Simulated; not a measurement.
# Sn3Se2S: what a guessed cell relaxes into, part 2 of 3

Where does this trial cell of Sn3Se2S go when cell and atoms are let free, and does the end survive a random kick?

DFT PBE, scalar-relativistic, plane waves, PAW. The steps go on from the part before.

**5. Kicked and relaxed without symmetry**

Atoms are moved at random (σ = 0.15 Å a coordinate) and the cell is strained at random (σ = 1.5 % a component).

input.yaml

```yaml
crystal:
  lattice:
    - [2.0928805186, -3.6853158219, -0.0451058486]
    - [-6.1629126761, -3.618499722, -0.0689398289]
    - [-0.0291694134, -0.1443272167, -10.1436257565]
  atoms:
    - { symbol: Sn, position: [0.0339891367, -0.000937215, -0.0153710661] }
    - { symbol: Sn, position: [0.4941339094, 0.5147478134, -0.0236697908] }
    - { symbol: Sn, position: [0.5119592873, 0.8117427915, 0.3446052008] }
    - { symbol: Sn, position: [1.0278434991, 0.352365055, 0.3061765155] }
    - { symbol: Sn, position: [0.9948186358, 0.6445947815, 0.6509855557] }
    - { symbol: Sn, position: [0.5045827239, 0.2127169077, 0.6645196063] }
    - { symbol: Se, position: [1.0305254569, 0.6354527322, 0.1605809642] }
    - { symbol: Se, position: [0.5071801028, 0.1775741246, 0.1875018031] }
    - { symbol: Se, position: [0.4918488436, 0.8323558673, 0.8372444729] }
    - { symbol: Se, position: [0.992587219, 0.3166577676, 0.8466914044] }
    - { symbol: S, position: [-0.0243362139, 0.0176214331, 0.511883858] }
    - { symbol: S, position: [0.4348673993, 0.485107941, 0.528851476] }
basis:
  ecutwfc: 420
kpoints:
  mp_grid: { grid: [4, 2, 2] }
hamiltonian:
  xc: pbe
scf:
  occupations: { method: gaussian, width: 0.1 }
  lower_state_search: "off"
output:
  forces: true
  stress: true
  eigenvalues: true
relax:
  adjacent_minimum: "off"
  f_tol: 0.025
  max_steps: 60
  cell: { stress_tol: 0.25 }
```

The run is started by

```bash
$ dft run input.yaml --threads 4 --pin off --max-ram 8192MiB --backend cpu --events-out ev --progress --plain --runs-dir out
```

Standard output:

```text
Warning: RAYON_NUM_THREADS=4 ignored (pool sized by the plan → 4); use --threads N
Engine: dft, x86_64-unknown-linux-gnu
Pseudopotentials: kind: paw
Pseudopotential: Sn, paw, valence charge 14, recommended cutoff 420 eV (normal), Sn.paw
Pseudopotential: Se, paw, valence charge 16, recommended cutoff 420 eV (normal), Se.paw
Pseudopotential: S, paw, valence charge 6, recommended cutoff 420 eV (normal), S.paw
Functional definition: PBE
  parameter kappa = 0.804
  parameter beta = 0.06672455060314922
  exchange = pbe_x(kappa = kappa, mu = beta*pi^2/3)
  correlation = pbe_c(beta = beta)
Crystal: 12 atoms, lattice volume = 307.140 Å³
Basis set: ecut = 420 eV, 5979 PW (Γ), exchange–correlation on 60×96×144 points (8 copies of the dense FFT grid, shifted against one another)
Bands: 96, of which v1, the nominal top of the filled ones, is band 80 counted from 1 (79 counted from 0)
Symmetry: 1 space group operations
Space group: P1 (ITA 1), of the structure as read, at distance tolerance 6.7e-5 Å
k-points: 12 of 16 (time reversal used)
Non-local potential: Sn, projectors of the file, l = 0: 2, l = 1: 2, l = 2: 2, l = 3: 2
Non-local potential: Se, projectors of the file, l = 0: 2, l = 1: 2, l = 2: 3, l = 3: 1
Non-local potential: S, projectors of the file, l = 0: 2, l = 1: 2, l = 2: 2
PAW form: soft (Blöchl's): semilocal exchange-correlation on the pseudo side does not see the compensation charge
PAW one-centre angular grid: Sn, 590 points (default); XC on 64 Gauss nodes
PAW one-centre angular grid: Se, 590 points (default); XC on 64 Gauss nodes
PAW one-centre angular grid: S, 110 points (default); XC on 64 Gauss nodes
Initial density: superposition of atomic densities (neutral atoms: chi_scale 0, normalization atom), corrected by the library's trained network
Initial wavefunctions: pseudopotential atomic-orbital guess
Functional: x = pbe(κ = 0.804, μ = 0.2195149727645171), c = pbe(β = 0.06672455060314922)
SCF iter   1: F=—  HF=-59828.993947 eV  |F-HF|=—  |Δ(HF+E_count)|=         —  Δρ=1.87e-3  dr2=2.89e-2  ethr=1.77e-3  ⟨swp⟩=7.3  Hψ=4571  notcnv=0
preconditioner: auto → Resta (q_TF=auto, 2.447 Å⁻¹)  ε∞=3.0  [insulator: Δε(μ)=0.404 eV  Ē_g=16.582 eV  σ=0.100 eV  W_gap=1.00  n_scr=76 (ndim 8)  ℏωp=23.2 eV  f_vac=0.008  D(μ)=0.02/eV (n_scr^D=0)  ε∞_Penn≈3.0]
SCF iter   2: F=—  HF=-59828.985496 eV  |F-HF|=—  |Δ(HF+E_count)|=   8.45e-3  Δρ=9.19e-4  dr2=4.17e-3  ethr=1.80e-5  ⟨swp⟩=3.0  Hψ=2296  notcnv=0  defer=1
SCF iter   3: F=—  HF=-59828.985261 eV  |F-HF|=—  |Δ(HF+E_count)|=   2.35e-4  Δρ=3.42e-4  dr2=4.40e-4  ethr=2.61e-6  ⟨swp⟩=3.0  Hψ=1863  notcnv=0  defer=1
SCF iter   4: F=—  HF=-59828.985304 eV  |F-HF|=—  |Δ(HF+E_count)|=   4.33e-5  Δρ=1.15e-4  dr2=4.94e-5  ethr=2.75e-7  ⟨swp⟩=2.3  Hψ=1995  notcnv=0  defer=1
SCF iter   5: F=—  HF=-59828.985506 eV  |F-HF|=—  |Δ(HF+E_count)|=   2.02e-4  Δρ=2.88e-5  dr2=3.09e-6  ethr=3.09e-8  ⟨swp⟩=3.0  Hψ=2026  notcnv=0  defer=1
SCF iter   6: F=—  HF=-59828.985508 eV  |F-HF|=—  |Δ(HF+E_count)|=   1.71e-6  Δρ=1.03e-5  dr2=4.64e-7  ethr=1.93e-9  ⟨swp⟩=2.0  Hψ=1995  notcnv=0  defer=1
SCF iter   7: F=-59828.985509 eV  HF=-59828.985508 eV  |F-HF|=2.21e-8  |Δ(HF+E_count)|=   4.20e-7  Δρ=2.68e-6  dr2=2.79e-8  ethr=6.25e-11  ⟨swp⟩=10.1  Hψ=5859  notcnv=0
SCF 1 converged in 7 iterations: F = -59828.985509 eV  dr2 = 2.79e-8
relax step   1: F+E_penalty+E_count = -59828.98550852 eV  Δ(F+E_penalty+E_count) = +0.000e0 eV  max|allowed force component| = 2.264e0 eV/Å  Δτ_max = 0.0000 Å  P = +5.781 GPa  Ω = 307.140 Å³  (7 SCF iters, dr2 threshold 1.00e-7 eV, accepted)
[... from here on, the SCF cycles and remarks between the steps are left out ...]
relax step   2: F+E_penalty+E_count = -59830.62244541 eV  Δ(F+E_penalty+E_count) = -1.637e0 eV  max|allowed force component| = 5.637e-1 eV/Å  Δτ_max = 0.1946 Å  P = +0.311 GPa  Ω = 325.566 Å³  energy of the carried Pulay correction = -3.366e-3 eV  (8 SCF iters, dr2 threshold 1.20e-6 eV, accepted)
relax step   3: F+E_penalty+E_count = -59830.90598678 eV  Δ(F+E_penalty+E_count) = -2.835e-1 eV  max|allowed force component| = 9.311e-2 eV/Å  Δτ_max = 0.2000 Å  P = -0.111 GPa  Ω = 322.876 Å³  energy of the carried Pulay correction = -2.887e-3 eV  (6 SCF iters, dr2 threshold 1.20e-6 eV, accepted)
relax step   4: F+E_penalty+E_count = -59830.89971104 eV  Δ(F+E_penalty+E_count) = +6.276e-3 eV  max|allowed force component| = 2.285e-1 eV/Å  Δτ_max = 0.1099 Å  P = +0.064 GPa  Ω = 322.237 Å³  energy of the carried Pulay correction = -2.772e-3 eV  (7 SCF iters, dr2 threshold 5.42e-7 eV, rejected (line search))
relax step   5: F+E_penalty+E_count = -59830.91633572 eV  Δ(F+E_penalty+E_count) = -1.035e-2 eV  max|allowed force component| = 2.466e-2 eV/Å  Δτ_max = 0.0550 Å  P = +0.015 GPa  Ω = 321.242 Å³  energy of the carried Pulay correction = -2.594e-3 eV  (8 SCF iters, accepted)
relax step   6: F+E_penalty+E_count = -59830.91696045 eV  Δ(F+E_penalty+E_count) = -6.247e-4 eV  max|allowed force component| = 1.541e-2 eV/Å  Δτ_max = 0.0072 Å  P = -0.001 GPa  Ω = 321.407 Å³  energy of the carried Pulay correction = -2.623e-3 eV  (6 SCF iters, accepted)
relax step   7: F+E_penalty+E_count = -59830.91731207 eV  Δ(F+E_penalty+E_count) = -3.516e-4 eV  max|allowed force component| = 9.490e-3 eV/Å  Δτ_max = 0.0128 Å  P = -0.012 GPa  Ω = 321.645 Å³  energy of the carried Pulay correction = -2.666e-3 eV  (7 SCF iters, accepted)
relax step   8: F+E_penalty+E_count = -59830.91750587 eV  Δ(F+E_penalty+E_count) = -1.938e-4 eV  max|allowed force component| = 6.748e-3 eV/Å  Δτ_max = 0.0052 Å  P = +0.014 GPa  Ω = 321.599 Å³  energy of the carried Pulay correction = -2.658e-3 eV  (6 SCF iters, accepted)
relax step   9: F+E_penalty+E_count = -59830.91980584 eV  Δ(F+E_penalty+E_count) = -2.300e-3 eV  max|allowed force component| = 6.816e-3 eV/Å  Δτ_max = 0.0000 Å  P = +0.007 GPa  Ω = 321.599 Å³  stress off target by 3.94e-2 GPa  SCF on the basis re-selected at this cell (its energy is not comparable with the rows above)  (6 SCF iters)
basis re-selected at this cell: Δ(F+E_penalty+E_count) = -2.300e-3 eV, ΔP = -0.007 GPa vs the last step (what re-selecting the basis moved, of the pressure what is left beyond the Pulay correction that the steps carried, after the strain that the cell walked since its last selection, with what the two solves' SCF thresholds leave and, on support functions, any second-order correction that the steps lacked; it is no measure of the basis error at this ecutwfc). The dense FFT grid was sized anew with the basis: this SCF ran on 30×50×72 points, the steps before it on 30×48×72, so part of this shift can come from that change (see relax.cell in the input reference). This SCF's stress stands 3.94e-2 GPa from its target on what of the cell is left free (relax.cell.stress_tol is 2.50e-1 GPa) and its largest allowed force component is 6.82e-3 eV/Å (relax.f_tol is 2.50e-2 eV/Å): within both
SCF converged after 6 iterations
Free energy (F): -59830.919806 eV
Harris-Foulkes:  -59830.919806 eV  (|F-HF|=2.91e-11)
Internal energy: -59830.919762 eV  (E = F + TS)
E sigma→0 (E₀):  -59830.919784 eV
Entropy (-TS):   -0.000044 eV (-0.004 meV/atom)
Fermi energy:    8.933082 eV
--- Per-component energies (eV) ---
  E_band       = -2152.709290
  E_kinetic    = 1791.580313
  E_local      = -16417.353803  (includes V_loc(G=0)·N_el)
  E_nonlocal   = -2522.347341
  E_hartree    = 8686.135923
  E_xc         = -2909.322517
  E_vxc        = -1144.899308  (∫ρ·V_xc dr)
  E_paw        = -33642.707282  (= ΣΔE_a)
  E_vpaw       = -1231.959739  (= ΣTr[D̂ρ^β])
  E_aug_tail   = -0.002321  (compensation charges beyond the density's cutoff)
  E_ewald      = -14816.902734
  E_smearing   = -0.000044  (= −TS)
  E_closure    = 0.000000  (closes the sum)
  Σ components = -59830.919806   (vs F -59830.919806, Δ=0.00e0)
--- Forces (eV/Å), atoms counted from 1 ---
  atom   1  Sn    -0.00169978    -0.00018524     0.00306795
  atom   2  Sn     0.00199451     0.00038752     0.00012998
  atom   3  Sn     0.00032655    -0.00046355    -0.00097949
  atom   4  Sn     0.00264732     0.00178235     0.00259296
  atom   5  Sn    -0.00289026    -0.00430677     0.00525246
  atom   6  Sn     0.00027787     0.00007558     0.00658536
  atom   7  Se    -0.00158464    -0.00143707     0.00105494
  atom   8  Se    -0.00063099     0.00042097    -0.00284514
  atom   9  Se    -0.00015116     0.00174373    -0.00283612
  atom  10  Se    -0.00058795     0.00002876    -0.00263886
  atom  11  S      0.00123725    -0.00100284    -0.00681585
  atom  12  S      0.00106118     0.00295640    -0.00257072
  max |Σ_I F_I| component: 2.53e-6 eV/Å
--- Stress (GPa, compression-positive) ---
       -0.012820      -0.013778      -0.013527
       -0.013778       0.000694      -0.010421
       -0.013527      -0.010421       0.034597
  P = ⅓ Tr σ = 0.0075 GPa (0.075 kbar)
--- Band table (eV; the first three rows and the last of 12) ---
  k-point 0: bands = ["-39.0188", "-39.0187", "-39.0186", "-39.0185", "-39.0163", "-39.0162", "-39.0117", "-39.0116", "-39.0109", "-39.0108", "-39.0003", "-38.9998", "-38.9993", "-38.9990", "-38.9988", "-38.9985", "-38.9925", "-38.9921", "-38.9920", "-38.9916", "-12.9761", "-12.9607", "-12.9599", "-12.9584", "-12.9553", "-12.9552", "-12.9544", "-12.9516", "-12.9487", "-12.9471", "-12.9444", "-12.9438", "-12.9429", "-12.9407", "-12.9361", "-12.9349", "-12.9349", "-12.9347", "-12.9321", "-12.9299", "-12.9294", "-12.9288", "-12.9277", "-12.9265", "-12.9235", "-12.9231", "-12.9217", "-12.9210", "-12.9181", "-12.9158", "-5.1528", "-4.5822", "-4.4302", "-4.1911", "-4.1144", "-3.8812", "0.9163", "1.0139", "1.2771", "1.4009", "2.3638", "3.5892", "3.6372", "4.9801", "5.0269", "5.3219", "5.4140", "5.9457", "6.0828", "6.1490", "6.1671", "6.3925", "6.5928", "6.6451", "6.6697", "6.7376", "7.4317", "7.4352", "7.9709", "8.1004", "10.1261", "10.1652", "10.2054", "10.2910", "10.5184", "10.6038", "10.6534", "10.7310", "11.0275", "11.1451", "11.7189", "11.7998", "12.1669", "12.8359", "12.9139", "13.0699"]
[... 3 lines left out ...]
--- Relaxed structure (8 steps of the walk, 7 accepted, 1 SCFs on fresh bases) ---
  F+E_penalty+E_count = -59830.91980584 eV   max|allowed force component| = 6.816e-3 eV/Å   (the final SCF, on the basis selected at the relaxed cell)
  cell:  # Å, volume = 321.5993 Å³
    - [2.1106456402491682, -3.6547833585509344, -0.0009334979938985313]
    - [-6.338536285809182, -3.6587408400017116, 0.014282978123709253]
    - [0.01890641458741373, 0.00917464595938794, -10.411733391093753]
  atoms:
    - { symbol: Sn, position: [-8.346067858803872e-5, 0.004593718901174405, -0.007877870650251894] }
    - { symbol: Sn, position: [0.49969007212309696, 0.5047715452333095, -0.008039729952517392] }
    - { symbol: Sn, position: [0.4996018410105465, 0.8393318126714588, 0.3344486141462792] }
    - { symbol: Sn, position: [0.9997652105884404, 0.3393263303743917, 0.33459846151492956] }
    - { symbol: Sn, position: [0.9994260471440405, 0.6722234065938267, 0.6501351760057689] }
    - { symbol: Sn, position: [0.4996869299108234, 0.1723050879812746, 0.6501614589251061] }
    - { symbol: Se, position: [1.0001207620070467, 0.662100243764553, 0.1785348416056929] }
    - { symbol: Se, position: [0.5004299630146182, 0.16224859095382832, 0.1784988130165971] }
    - { symbol: Se, position: [0.5004860474662999, 0.8279379851937713, 0.8358852855797877] }
    - { symbol: Se, position: [1.0002000711843089, 0.3278100840168331, 0.8358998516917432] }
    - { symbol: S, position: [8.911439442799968e-5, -0.006374025090977744, 0.5087953696122569] }
    - { symbol: S, position: [0.5005874017349352, 0.49372521930655444, 0.5089597285046062] }
```

Wall time 36 s (4 threads of Intel Xeon 6975P-C (Granite Rapids), shared host); peak memory 1.1 GiB.

Step by step:

```
step  E - E(step 1) (eV/cell)  largest force component (eV/Å)  pressure (GPa)  volume (Å³)
   1                   0.0000                          2.2637            5.78       307.14
   2                  -1.6369                          0.5637            0.31       325.57
   3                  -1.9205                          0.0931           -0.11       322.88
   4                  -1.9142                          0.2285            0.06       322.24
   5                  -1.9308                          0.0247            0.01       321.24
   6                  -1.9315                          0.0154            0.00       321.41
   7                  -1.9318                          0.0095           -0.01       321.65
   8                  -1.9320                          0.0067            0.01       321.60
   9                  -1.9343                          0.0068            0.01       321.60
```

Step 1 is the start. Step 9 repeats the geometry before it on a plane-wave basis chosen anew for that cell, so its energy need not be comparable with the rows above. Step 4 was tried and not accepted.

|  | before | after | change |
| --- | --- | --- | --- |
| a (Å) | 4.238 | 4.220 | -0.4 % |
| b (Å) | 7.147 | 7.319 | +2.4 % |
| c (Å) | 10.145 | 10.412 | +2.6 % |
| α (°) | 88.89 | 90.23 | +1.5 % |
| β (°) | 88.76 | 89.98 | +1.4 % |
| γ (°) | 89.17 | 90.01 | +0.9 % |
| volume (Å³/atom) | 25.59 | 26.80 | +4.7 % |
| shortest distance (Å) | 2.381 | 2.779 | +16.7 % |
| space group (0.01 Å) | P1 | Cm | changed |

Against the unmoved cell on the same mesh the energy changed by -2.2 meV/atom and the volume by -0.3 %. At a tolerance of 0.1 Å, which suits this loose relaxation, its space group is Cm. The end is relaxed again on a finer mesh, to see whether the gain is real.

**6. The kicked end on a coarse mesh**

The end of the kicked run is made exact in the group found at a tolerance of 0.05 Å and reduced to its primitive cell.

input.yaml

```yaml
crystal:
  lattice:
    - [3.6593589187, -2.1102290923, 0.0]
    - [3.6593589187, 2.1102290923, 0.0]
    - [-0.0412800731, 0.0, 10.4116727662]
  atoms:
    - { symbol: Sn, position: [0.004344374, 0.004344374, 0.9920411997] }
    - { symbol: Sn, position: [0.3389908135, 0.3389908135, 0.3345235378] }
    - { symbol: Sn, position: [0.6719259892, 0.6719259892, 0.6501483175] }
    - { symbol: Se, position: [0.6618361593, 0.6618361593, 0.1785168273] }
    - { symbol: Se, position: [0.3275357765, 0.3275357765, 0.8358925686] }
    - { symbol: S, position: [0.993337339, 0.993337339, 0.5088775491] }
basis:
  ecutwfc: 420
kpoints:
  mp_grid: { grid: [6, 6, 2] }
hamiltonian:
  xc: pbe
scf:
  occupations: { method: gaussian, width: 0.1 }
  lower_state_search: "off"
output:
  forces: true
  stress: true
  eigenvalues: true
```

The run is started by

```bash
$ dft run input.yaml --threads 4 --pin off --max-ram 8192MiB --backend cpu --events-out ev --progress --plain --runs-dir out
```

Standard output (excerpt; [...] marks lines left out):

```text
Warning: RAYON_NUM_THREADS=4 ignored (pool sized by the plan → 4); use --threads N
[...]
Pseudopotentials: kind: paw
Pseudopotential: Sn, paw, valence charge 14, recommended cutoff 420 eV (normal), Sn.paw
Pseudopotential: Se, paw, valence charge 16, recommended cutoff 420 eV (normal), Se.paw
Pseudopotential: S, paw, valence charge 6, recommended cutoff 420 eV (normal), S.paw
Functional definition: PBE
[...]
Crystal: 6 atoms, lattice volume = 160.800 Å³
[...]
  atom   3  Sn    -0.01063990     0.00000000     0.01462446
  atom   4  Se     0.01121750     0.00000000    -0.02286094
  atom   5  Se     0.01989847     0.00000000    -0.02239833
  atom   6  S      0.01250989     0.00000000    -0.01291909
[...]
--- Stress (GPa, compression-positive) ---
        0.317264       0.000000      -0.115911
        0.000000       0.258530       0.000000
       -0.115911       0.000000       0.407600
  P = ⅓ Tr σ = 0.3278 GPa (3.278 kbar)
--- Band table (eV; the first three rows and the last of 26) ---
[...]
```

Run time: 2.1 s. Hardware: 4 threads of Intel Xeon 6975P-C (Granite Rapids), shared host; peak memory 0.58 GiB.

The probe gives pressure 0.3 GPa, largest force 0.03 eV/Å, gap on this mesh 0.46 eV. The coarse relaxation is skipped.

(Continued in part 3 of 3.)
